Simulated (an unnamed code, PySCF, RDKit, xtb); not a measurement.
# Isomers of C2H6CdO, a sample narrowed down

Which of a sample of isomers of C2H6CdO is the most stable in the gas at 298.15 K, and what are its properties? The sample is small against all isomers, and the most stable one of this formula need not be in it. One structure proposed beforehand is put among the starts (marked given), to see whether the search confirms or beats it.

Plan: many cheap relaxations first (GFN2-xTB), then density-functional screening, relaxation at PBE0-D4/def2-SVP, vibrations and a final energy. The numbers are computed, not measured.

1 further run of the same task is left out (set aside as unsound or not needed).

**1. Possible bonding patterns**

Isomers were drawn by moving bonds and hydrogen atoms under normal valences; this is a sample, not all of them. O–O, O–halogen and N–halogen bonds and N–N–N chains are not drawn. That gives 1 candidate.

| label | SMILES | spin |
| --- | --- | --- |
| c670 | C[CH2][Cd][OH] | singlet |

Candidates are built by distance geometry, with a force field where one applies, in up to four conformers (letters a to d). 6 more come from a given structure, shaken or with two atoms exchanged.

**2. Search with GFN2-xTB**

All 10 starts are relaxed the same way. One of them, c230 (given structure with two atoms exchanged), in full:

Input file start.xyz:

```xyz
10
c230
C     -0.617400     0.848700     0.532500
C     -0.236200    -0.560800     0.608100
Cd     1.481700    -0.596500    -1.807100
O      1.220600    -1.925200    -0.922300
H     -1.213100     1.053100    -0.446900
H     -1.327200     1.160100     1.375500
H      0.255400     1.552600     0.546100
H     -1.082500    -1.205800     0.571300
H      0.331000    -0.714300     1.594500
H      1.270600     0.337000    -2.048700
```

On the command line:

```console
$ xtb start.xyz --gfn 2 --opt
```

Output, cut to the lines that bear on the results:

```text
* xtb version 6.7.1
[...]
          :  # basis functions                  22          :
[...]
          :  # electrons                        22          :
[...]
          :  Hamiltonian                  GFN2-xTB          :
[...]
          :  net charge                          0          :
          :  unpaired electrons                  0          :
[...]
   *** convergence criteria satisfied after 15 iterations ***
[...]
   *** GEOMETRY OPTIMIZATION CONVERGED AFTER 32 ITERATIONS ***
[...]
   *** convergence criteria satisfied after 3 iterations ***
[...]
         ::                     SUMMARY                     ::
         :::::::::::::::::::::::::::::::::::::::::::::::::::::
         :: total energy             -11.969204832736 Eh    ::
         :: gradient norm              0.000537889390 Eh/a0 ::
         :: HOMO-LUMO gap              4.414564694392 eV    ::
         ::.................................................::
         :: SCC energy               -12.074934126719 Eh    ::
         :: -> isotropic ES            0.083961636144 Eh    ::
         :: -> anisotropic ES          0.007196855195 Eh    ::
         :: -> anisotropic XC          0.004204685148 Eh    ::
         :: -> dispersion             -0.005025786197 Eh    ::
         :: repulsion energy           0.105729293983 Eh    ::
         :: add. restraining           0.000000000000 Eh    ::
         :: total charge               0.000000000000 e     ::
         :::::::::::::::::::::::::::::::::::::::::::::::::::::
[...]
        11        2.0000           -0.3641804              -9.9099 (HOMO)
        12                         -0.2019481              -5.4953 (LUMO)
[...]
          | TOTAL ENERGY              -11.969204832736 Eh   |
          | GRADIENT NORM               0.000537889390 Eh/α |
          | HOMO-LUMO GAP               4.414564694392 eV   |
           -------------------------------------------------
[...]
```

**3. The minima found**

10 of the 10 relaxations converged; 5 ended on a minimum already found. 5 distinct structures remain:

| label | start | SMILES after | spin | energy (kcal/mol) | note |
| --- | --- | --- | --- | --- | --- |
| c230 | altered | [CH3][CH2][O][CdH] ‡ | singlet | 0.0 |  |
| c684 | altered | C[CH2][Cd][OH] | singlet | 19.7 |  |
| c158 | altered | C[CH2][Cd][OH] | singlet | 22.8 |  |
| c032 | altered | [CH2][CH3].[OH][Cd] ‡ | triplet | 75.5 | fell apart |
| c429 | altered | [CH2][CH3].[OH][Cd] ‡ | triplet | 75.7 | fell apart |

‡ marks the bonded skeleton alone, with all bonds drawn single: no Lewis structure was assigned that passes a check against the bond lengths.

GFN2-xTB has no spin polarisation, so it can't rank spin states and is rough for open shells.

**4. Second filter: single points**

A choice of the minima (the low ones first, few conformers of a pattern, up to a cap) and the lowest that fell apart get a single point at r2SCAN-D4/def2-SVP on the tight-binding geometry, and one at HF/STO-3G for comparison. The lowest singlets are also tried as triplets at the same geometry (label ending in t). The first, c158:

Input file input.yaml:

```yaml
crystal:
  periodic: [false, false, false]
  atoms:
    - {symbol: C, position_ang: [-0.706399, 0.759764, 0.452410]}
    - {symbol: C, position_ang: [-0.446080, -0.669521, 0.917994]}
    - {symbol: Cd, position_ang: [0.776960, -1.612046, -0.628265]}
    - {symbol: O, position_ang: [1.494493, -0.647415, -2.216622]}
    - {symbol: H, position_ang: [-1.244956, 0.772507, -0.501265]}
    - {symbol: H, position_ang: [-1.318973, 1.296533, 1.180911]}
    - {symbol: H, position_ang: [0.230876, 1.314307, 0.341130]}
    - {symbol: H, position_ang: [-1.388354, -1.202195, 1.045581]}
    - {symbol: H, position_ang: [0.088190, -0.664213, 1.868836]}
    - {symbol: H, position_ang: [1.163414, 0.252856, -2.130320]}
basis:
  gaussian:
    orbitals: def2-SVP
scf:
  lower_state_search: off
output: {orbitals: {seedname: orbitals}}
hamiltonian:
  xc: {name: r2SCAN}
  dispersion: d4
```

On the command line:

```console
$ dft run input.yaml --threads 2 --pin off --max-ram 5220MiB --events-out events.jsonl --progress --plain --runs-dir runs
```

Output, cut to the lines that bear on the results:

```text
Warning: RAYON_NUM_THREADS=2 ignored (pool sized by the plan → 2); use --threads N
Functional definition: r2SCAN
  name "r2SCAN"
[...]
1115 factors; their error is unknown
[...]
mean field -8777.81776847 eV, -322.5788531728 hartree, gradient 1.8e-6 eV, S^2 0.000000; 0 other end points of the search recorded, 0 dependent functions left out
reference -8777.81778171 eV, -322.5788536594 hartree; 23, 23 occupied and 80, 80 virtual orbitals, 1115 factors
Total energy: -8777.86106286 eV, -322.5804442121 hartree
Checks for a lower state left out: stability, starts, cluster_reference, orbital_swaps, neighbouring_geometries, increment
```

Run time: 2.3 s. Hardware: 2 threads of Arm Neoverse V2, shared host.

Relative energies in kcal/mol, each column from its lowest structure that stays in one piece:

| label | SMILES | spin | GFN2-xTB | HF/STO-3G | r2SCAN-D4/def2-SVP |
| --- | --- | --- | --- | --- | --- |
| c684 | C[CH2][Cd][OH] | singlet | 19.7 | 14.4 | 0.0 |
| c230 | [CH3][CH2][O][CdH] ‡ | singlet | 0.0 | 0.0 | 0.1 |
| c158 | C[CH2][Cd][OH] | singlet | 22.8 | 17.5 | 6.2 |
| c032 | [CH2][CH3].[OH][Cd] ‡ | triplet | 75.5 | 85.9 | 39.4 |
| c684t | C[CH2][Cd][OH] | triplet | – | – | 64.9 |
| c230t | [CH3][CH2][O][CdH] ‡ | triplet | – | – | 89.8 |

‡ marks the bonded skeleton alone, with all bonds drawn single: no Lewis structure was assigned that passes a check against the bond lengths.

**5. Third filter: density-functional geometries**

3 candidates are relaxed at PBE0-D4/def2-SVP (chosen among the lowest in one piece). The first, c158:

input.yaml: that of step 4 with these lines changed.

```diff
@@ -17,6 +17,7 @@
 scf:
-  lower_state_search: off
-output: {orbitals: {seedname: orbitals}}
+  lower_state_search: "off"
+relax:
+  f_tol: 0.003
 hamiltonian:
-  xc: {name: r2SCAN}
+  xc: {name: PBE0}
   dispersion: d4
```

On the command line:

```console
$ dft run input.yaml --threads 2 --pin off --max-ram 5220MiB --events-out events.jsonl --progress --plain --runs-dir runs
```

Output, cut to the lines that bear on the results:

```text
Warning: RAYON_NUM_THREADS=2 ignored (pool sized by the plan → 2); use --threads N
[...]
Functional definition: PBE0
  name "PBE0"
[...]
1142 factors; integrals over basis functions are off by at most 2.9e-4 eV
[...]
mean field -8773.62478109 eV, -322.4247637286 hartree, gradient 2.1e-6 eV, S^2 0.000000; 0 other end points of the search recorded, 0 dependent functions left out
[...]
Atom 6 at    -0.239071     1.700602     0.861947 Å, force    -0.000027    -0.000058    -0.000179 eV/Å
Atom 7 at    -1.226928    -1.243082     0.813769 Å, force     0.000170    -0.000027     0.000149 eV/Å
Atom 8 at     0.208676    -0.680863     1.668563 Å, force    -0.000069    -0.000020    -0.000113 eV/Å
Atom 9 at     2.080562    -0.589305    -3.025426 Å, force     0.000343    -0.001064     0.001168 eV/Å
Dipole moment:    -0.180169     0.335885     0.208909 e Å
Checks for a lower state left out: stability, starts, cluster_reference, orbital_swaps, neighbouring_geometries, increment
```

Wall time 57 s (2 threads of Arm Neoverse V2, shared host).

Energy change by step (eV): 0.0000, -0.2685, -0.4162, -0.5454, -0.6612, -0.7520, -0.8183, -0.8593, -0.8819, -0.8869, -0.8874, -0.8875, -0.8875, -0.8875, -0.8875, -0.8875, -0.8874, -0.8875, -0.8874, -0.8875, -0.8875, -0.8875, -0.8848, -0.8875, -0.8874, -0.8875, -0.8875.

After the run. Bond lengths: C1–C2 1.525 Å, C2–Cd3 2.105 Å, Cd3–O4 1.974 Å, C1–H5 1.102 Å, C1–H6 1.104 Å, C1–H7 1.102 Å, C2–H8 1.102 Å, C2–H9 1.102 Å, O4–H10 0.963 Å. Some angles: C1–C2–Cd3 114.8°, C2–Cd3–O4 176.7°, C1–C2–H8 110.7°, C1–C2–H9 110.7°, Cd3–C2–H8 106.9°, Cd3–C2–H9 107.0°, C2–C1–H5 112.2°, C2–C1–H6 111.5°, C2–C1–H7 112.2°, Cd3–O4–H10 113.2°.

**6. Ranking at PBE0-D4/def2-SVP**

| label | spin | r2SCAN-D4/def2-SVP (kcal/mol) | PBE0-D4/def2-SVP, relaxed (kcal/mol) | time | note |
| --- | --- | --- | --- | --- | --- |
| c684 | singlet | 0.0 | 0.0 | 1.7 min | same minimum as c158 |
| c158 | singlet | 6.2 | 0.0 | 57 s |  |
| c230 | singlet | 0.1 | 5.1 | 47 s |  |

c684: Bond lengths: C1–C2 1.525 Å, C2–Cd3 2.105 Å, Cd3–O4 1.974 Å, C1–H5 1.102 Å, C1–H6 1.104 Å, C1–H7 1.102 Å, C2–H8 1.103 Å, C2–H9 1.102 Å, O4–H10 0.963 Å. Some angles: C1–C2–Cd3 115.0°, C2–Cd3–O4 176.8°, C1–C2–H8 110.8°, C1–C2–H9 110.8°, Cd3–C2–H8 106.9°, Cd3–C2–H9 106.7°, C2–C1–H5 112.2°, C2–C1–H6 111.5°, C2–C1–H7 112.2°, Cd3–O4–H10 113.2°.

c158: Bond lengths: C1–C2 1.525 Å, C2–Cd3 2.105 Å, Cd3–O4 1.974 Å, C1–H5 1.102 Å, C1–H6 1.104 Å, C1–H7 1.102 Å, C2–H8 1.102 Å, C2–H9 1.102 Å, O4–H10 0.963 Å. Some angles: C1–C2–Cd3 114.8°, C2–Cd3–O4 176.7°, C1–C2–H8 110.7°, C1–C2–H9 110.7°, Cd3–C2–H8 106.9°, Cd3–C2–H9 107.0°, C2–C1–H5 112.2°, C2–C1–H6 111.5°, C2–C1–H7 112.2°, Cd3–O4–H10 113.2°.

c230: Bond lengths: C1–C2 1.520 Å, C2–O4 1.387 Å, Cd3–O4 1.974 Å, C1–H5 1.102 Å, C1–H6 1.102 Å, C1–H7 1.106 Å, C2–H8 1.109 Å, C2–H9 1.112 Å, Cd3–H10 1.645 Å. Some angles: C1–C2–O4 114.0°, C2–O4–Cd3 126.5°, C1–C2–H8 108.3°, C1–C2–H9 108.5°, O4–C2–H8 108.2°, O4–C2–H9 111.9°, C2–C1–H5 110.6°, C2–C1–H6 111.9°, C2–C1–H7 110.9°, O4–Cd3–H10 174.7°.

**7. Are they minima? Harmonic frequencies**

The lowest few in one piece go on as finalists. Harmonic vibrations at PBE0-D4/def2-SVP test each finalist and give the zero-point energy and the thermal terms. The first, c158:

Input file input.yaml:

```yaml
crystal:
  periodic: [false, false, false]
  atoms:
    - symbol: C
      position_ang: [-1.017798, 0.921318, 0.855865]
    - symbol: C
      position_ang: [-0.428227, -0.483640, 0.790836]
    - symbol: Cd
      position_ang: [0.740129, -0.874237, -0.916157]
    - symbol: O
      position_ang: [1.831390, -1.350887, -2.490962]
    - symbol: H
      position_ang: [-1.679667, 1.135652, 0.001674]
    - symbol: H
      position_ang: [-1.619895, 1.065018, 1.770281]
    - symbol: H
      position_ang: [-0.239071, 1.700602, 0.861947]
    - symbol: H
      position_ang: [-1.226928, -1.243082, 0.813769]
    - symbol: H
      position_ang: [0.208676, -0.680863, 1.668563]
    - symbol: H
      position_ang: [2.080562, -0.589305, -3.025426]
basis:
  gaussian:
    orbitals: def2-SVP
hamiltonian:
  xc: pbe0
  dispersion: d4
scf:
  lower_state_search: off
phonons: {}
```

On the command line:

```console
$ dft run input.yaml --threads 2 --pin off --max-ram 5220MiB --events-out events.jsonl --progress --plain --runs-dir runs
```

Output, cut to the lines that bear on the results:

```text
Warning: RAYON_NUM_THREADS=2 ignored (pool sized by the plan → 2); use --threads N
Functional definition: PBE0
  name "PBE0"
[...]
1140 factors; integrals over basis functions are off by at most 2.7e-4 eV
[...]
mean field -8774.52438196 eV, -322.4578234508 hartree, gradient 3.6e-6 eV, S^2 0.000000; 0 other end points of the search recorded, 0 dependent functions left out
[...]
reference -8774.52441574 eV, -322.4578246920 hartree; 23, 23 occupied and 80, 80 virtual orbitals, 1140 factors
[...]
WARN: phonons: modes at or below zero, which the zero-point energy, F, S and C_V leave out: 1, the lowest at -26.29 cm⁻¹. A minimum has none, and a first-order saddle one
[...]
Atom 8 at     0.208676    -0.680863     1.668563 Å, force    -0.000117     0.000022    -0.000107 eV/Å
Atom 9 at     2.080562    -0.589305    -3.025426 Å, force     0.000334    -0.001076     0.001210 eV/Å
Dipole moment:    -0.180167     0.335884     0.208909 e Å
Vibrations: -26.29 100.60 123.34 235.97 247.01 484.42 610.42 643.17 721.53 942.65 969.96 1056.18 1198.09 1245.17 1392.18 1439.37 1471.21 1476.57 3036.04 3070.15 3116.28 3122.32 3142.05 3898.45 cm⁻¹, zero-point energy 2.091806 eV
Checks for a lower state left out: stability, starts, cluster_reference, orbital_swaps, neighbouring_geometries, increment
```

Wall time 1.8 min (2 threads of Arm Neoverse V2, shared host).

**8. c158 is a saddle point: moving off it**

The lowest mode of c158 is imaginary, 26i cm⁻¹. The structure is pushed 0.25 Å along it and relaxed again.

Input file input.yaml:

```yaml
crystal:
  periodic: [false, false, false]
  atoms:
    - {symbol: C, position_ang: [-1.031431, 0.917473, 0.852572]}
    - {symbol: C, position_ang: [-0.421324, -0.485863, 0.791839]}
    - {symbol: Cd, position_ang: [0.741822, -0.870831, -0.907437]}
    - {symbol: O, position_ang: [1.797149, -1.351497, -2.503520]}
    - {symbol: H, position_ang: [-1.690938, 1.121230, -0.005365]}
    - {symbol: H, position_ang: [-1.631201, 1.067332, 1.772011]}
    - {symbol: H, position_ang: [-0.251156, 1.708100, 0.859441]}
    - {symbol: H, position_ang: [-1.219065, -1.251113, 0.815248]}
    - {symbol: H, position_ang: [0.214213, -0.678845, 1.665780]}
    - {symbol: H, position_ang: [2.292003, -0.564310, -2.897135]}
basis:
  gaussian:
    orbitals: def2-SVP
hamiltonian:
  xc: {name: PBE0}
  dispersion: d4
scf:
  lower_state_search: off
relax:
  f_tol: 0.003
```

On the command line:

```console
$ dft run input.yaml --threads 2 --pin off --max-ram 5220MiB --events-out events.jsonl --progress --plain --runs-dir runs
```

Output, cut to the lines that bear on the results:

```text
Warning: RAYON_NUM_THREADS=2 ignored (pool sized by the plan → 2); use --threads N
[...]
Functional definition: PBE0
  name "PBE0"
[...]
1140 factors; integrals over basis functions are off by at most 2.7e-4 eV
[...]
mean field -8774.46926854 eV, -322.4557980699 hartree, gradient 5.6e-6 eV, S^2 0.000000; 0 other end points of the search recorded, 0 dependent functions left out
[...]
Atom 6 at    -0.286574     1.716948     0.840004 Å, force     0.000007     0.000138    -0.000126 eV/Å
Atom 7 at    -1.192989    -1.253690     0.835062 Å, force    -0.000240    -0.001095    -0.000226 eV/Å
Atom 8 at     0.253682    -0.649581     1.637569 Å, force     0.000463    -0.000555     0.000561 eV/Å
Atom 9 at     2.455237    -0.702740    -2.760334 Å, force     0.000754    -0.000497     0.000291 eV/Å
Dipole moment:     0.001569     0.263214     0.347234 e Å
Checks for a lower state left out: stability, starts, cluster_reference, orbital_swaps, neighbouring_geometries, increment
```

Run time: 64 s. Hardware: 2 threads of Arm Neoverse V2, shared host.

The energy changes by -0.02 kcal/mol.

**9. Thermal terms of the finalists**

At 298.15 K and 1 atm, ideal gas, rigid rotor and harmonic oscillator:

| label | SMILES | spin | point group | lowest mode (cm⁻¹) | zero-point (kcal/mol) | G − E (kcal/mol) |
| --- | --- | --- | --- | --- | --- | --- |
| c158 | C[CH2][Cd][OH] | singlet | C1 | 35 | 48.3 | 27.6 |
| c230 | [CH3][CH2][O][CdH] ‡ | singlet | C1 | 56 | 47.5 | 27.6 |

Chiral structures get −RT ln 2 for their mirror image.

‡ marks the bonded skeleton alone, with all bonds drawn single: no Lewis structure was assigned that passes a check against the bond lengths.

**10. Energies at the top level**

Each finalist gets a single point at CCSD(T)/def2-SVP + MP2/def2-TZVPP - MP2/def2-SVP.

c158, CCSD(T)/def2-SVP:

Input file input.yaml:

```yaml
crystal:
  periodic: [false, false, false]
  atoms:
    - symbol: C
      position_ang: [-1.043324, 0.916669, 0.863291]
    - symbol: C
      position_ang: [-0.417702, -0.471646, 0.781688]
    - symbol: Cd
      position_ang: [0.705171, -0.839513, -0.960109]
    - symbol: O
      position_ang: [1.683042, -1.261724, -2.622571]
    - symbol: H
      position_ang: [-1.739033, 1.109648, 0.031339]
    - symbol: H
      position_ang: [-1.617438, 1.047306, 1.797494]
    - symbol: H
      position_ang: [-0.286574, 1.716948, 0.840004]
    - symbol: H
      position_ang: [-1.192989, -1.253690, 0.835062]
    - symbol: H
      position_ang: [0.253682, -0.649581, 1.637569]
    - symbol: H
      position_ang: [2.455237, -0.702740, -2.760334]
basis:
  gaussian:
    orbitals: def2-SVP
total_charge: 0
correlation:
  method: ccsd_t
  frozen_orbitals: {H: 0, Cd: 0, O: 1, C: 1}
```

On the command line:

```console
$ dft run input.yaml --threads 2 --pin off --max-ram 5220MiB --events-out events.jsonl --progress --plain --runs-dir runs
```

Output, cut to the lines that bear on the results:

```text
Warning: RAYON_NUM_THREADS=2 ignored (pool sized by the plan → 2); use --threads N
Functional definition: HF
  name "HF"
[...]
1063 factors; integrals over basis functions are off by at most 1.4e-3 eV
[...]
mean field -8728.76237774 eV, -320.7761008144 hartree, gradient 3.2e-6 eV, S^2 0.000000; 0 other end points of the search recorded, 0 dependent functions left out
3 core orbitals not correlated: weight in the atoms' cores, before any rotation towards them, 1.000 or more for the frozen orbitals, at most 0.000 for the correlated occupied ones
reference -8728.76237774 eV, -320.7761008144 hartree; 20, 20 occupied and 80, 80 virtual orbitals, 1063 factors
second order -23.67678774 eV of doubles, -0.00000000 eV of singles
cycle   1  -23.44194338 eV  change    2.3e-1 eV  update   1.2e-1
[...]
cycle   9  -24.12207506 eV  change    2.9e-6 eV  update   5.0e-5
perturbative correction -0.63955762 eV, -0.0235033090 hartree
Total energy: -8753.52401042 eV, -321.6860740314 hartree
```

Wall time 19 s (2 threads of Arm Neoverse V2, shared host); peak memory 0.58 GiB.

**11. c158 at MP2/def2-TZVPP**

Input file input.yaml:

```yaml
crystal:
  periodic: [false, false, false]
  atoms:
    - {symbol: C, position_ang: [-1.043324, 0.916669, 0.863291]}
    - {symbol: C, position_ang: [-0.417702, -0.471646, 0.781688]}
    - {symbol: Cd, position_ang: [0.705171, -0.839513, -0.960109]}
    - {symbol: O, position_ang: [1.683042, -1.261724, -2.622571]}
    - {symbol: H, position_ang: [-1.739033, 1.109648, 0.031339]}
    - {symbol: H, position_ang: [-1.617438, 1.047306, 1.797494]}
    - {symbol: H, position_ang: [-0.286574, 1.716948, 0.840004]}
    - {symbol: H, position_ang: [-1.192989, -1.253690, 0.835062]}
    - {symbol: H, position_ang: [0.253682, -0.649581, 1.637569]}
    - {symbol: H, position_ang: [2.455237, -0.702740, -2.760334]}
basis:
  gaussian: {orbitals: def2-TZVPP}
correlation: {method: mp2, frozen_orbitals: {H: 0, Cd: 0, O: 1, C: 1}}
```

On the command line:

```console
$ dft run input.yaml --threads 2 --pin off --max-ram 5220MiB --events-out events.jsonl --progress --plain --runs-dir runs
```

Output, cut to the lines that bear on the results:

```text
Warning: RAYON_NUM_THREADS=2 ignored (pool sized by the plan → 2); use --threads N
Functional definition: HF
  name "HF"
[...]
1426 factors; integrals over basis functions are off by at most 1.2e-3 eV
[...]
mean field -8734.85403065 eV, -320.9999649297 hartree, gradient 2.2e-6 eV, S^2 0.000000; 0 other end points of the search recorded, 0 dependent functions left out
3 core orbitals not correlated: weight in the atoms' cores, before any rotation towards them, 1.000 or more for the frozen orbitals, at most 0.000 for the correlated occupied ones
reference -8734.85403065 eV, -320.9999649297 hartree; 20, 20 occupied and 210, 210 virtual orbitals, 1426 factors
second order -36.30451517 eV of doubles, -0.00000000 eV of singles
Total energy: -8771.15854582 eV, -322.3341312542 hartree
```

Run time: 5.4 s. Hardware: 2 threads of Arm Neoverse V2, shared host.

(Part 1 of 2 ends here.)
